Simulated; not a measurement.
# BBrH5P (built from SMILES BBr.P): search for a transition state

Aim: find the saddle point of a four-centre ligand exchange that is to form B1–P6, Br2–H5 and break B1–Br2, H5–P6, prove it by its vibrations, and relax downhill on both sides to see what it joins.

Program: an electronic-structure code, Gaussian basis. Level of theory: PBE0-D4, def2-SVP first, then def2-TZVP. These are calculated values, not measurements.

31 further runs of the same task are left out: 31 set aside as unsound or not needed.

### 1 Where the work starts

The guess: 8 atoms, charge 0, spin multiplicity 1.

Atoms are counted from 1 here; the program's logs count them from 0.

Bond lengths: B1–H3 1.168 Å, B1–H4 1.167 Å, B1–H5 1.270 Å, P6–H7 1.398 Å, P6–H8 1.397 Å. Angles: H3–B1–H4 123.0°, H3–B1–H5 118.0°, H4–B1–H5 119.0°, H7–P6–H8 92.5°.

Geometry (Å):

```xyz
8

B    -0.6546   -0.1762   -0.6961
Br    1.3354   -0.9321   -1.7657
H    -1.2728   -1.1481   -0.5043
H    -1.0347    0.6962   -1.3710
H     0.4950   -0.0870   -0.1642
P    -0.2269    0.6811    1.3200
H     0.9860    1.3683    1.2143
H     0.3726   -0.4022    1.9670
```

Distances that are to change: B1–P6 2.23 Å, Br2–H5 2.00 Å, B1–Br2 2.38 Å, H5–P6 1.82 Å.

### 2 Relaxing the guess with the reacting distances held

hold/in.yaml

```yaml
crystal:
  periodic: [false, false, false]
  atoms:
    - {symbol: B, position_ang: [-0.654600, -0.176200, -0.696100]}
    - {symbol: Br, position_ang: [1.335400, -0.932100, -1.765700]}
    - {symbol: H, position_ang: [-1.272800, -1.148100, -0.504300]}
    - {symbol: H, position_ang: [-1.034700, 0.696200, -1.371000]}
    - {symbol: H, position_ang: [0.495000, -0.087000, -0.164200]}
    - {symbol: P, position_ang: [-0.226900, 0.681100, 1.320000]}
    - {symbol: H, position_ang: [0.986000, 1.368300, 1.214300]}
    - {symbol: H, position_ang: [0.372600, -0.402200, 1.967000]}
basis:
  gaussian: {orbitals: def2-SVP}
hamiltonian: {xc: pbe0, dispersion: d4}
relax: {f_tol: 0.08, max_steps: 120, escape_saddle: false, constraints: [{distance: [0, 5]}, {distance: [1, 4]}, {distance: [0, 1]}, {distance: [4, 5]}]}
```

The command line of these runs was not kept.

The runs that follow: Saddle search in the small basis; Saddle search in triple zeta; Vibrations at the point found; Relaxing after a step of 0.30 Å one way along the mode; Relaxing after a step of 0.30 Å the other way along the mode.

**Question.** What will these runs give? Wanted: imaginary mode; barrier from the start side; barrier from the end side; energy of the step; pairs that change; zero-point energy at the saddle.

**Answer**, as computed:

| quantity | value |
| --- | --- |
| imaginary mode | 417i cm⁻¹ |
| barrier from the start side | 159.1 kJ/mol |
| barrier from the end side | 16.2 kJ/mol |
| energy of the step | +142.9 kJ/mol |
| pairs that change | Br2–H5 formed, B1–Br2 broken, H5–P6 broken |
| zero-point energy at the saddle | 1.234 eV |

In words: One imaginary mode, 417i cm⁻¹, makes this a first-order saddle. It joins the planned start and end. At PBE0-D4/def2-TZVP the electronic barrier is 159.1 kJ/mol, about 64 kT at 298 K, and the step runs 142.9 kJ/mol uphill. A step off the saddle overshot and began above it in energy, so the link to its end is likely but not proven.

Run times: 135 of the runs behind this (inputs of 2 to 8 atoms) took 0.2 to 72 s of wall time each (median 1.6 s), on 4 threads (processor not recorded). Of these: PBE0-D4/def2-TZVP relaxation (4 runs, 2 to 6 atoms), 1.2 to 5.5 s each; PBE0-D4/def2-SVP (8 atoms), 7 s; PBE0-D4/def2-TZVP vibrational analysis (7 runs, 2 to 8 atoms), 2.3 to 72 s each; PBE0-D4/def2-TZVP (2 runs, 8 atoms), 22 to 69 s each. The times give a sense of scale, and aren't a controlled comparison. The program was a development build.
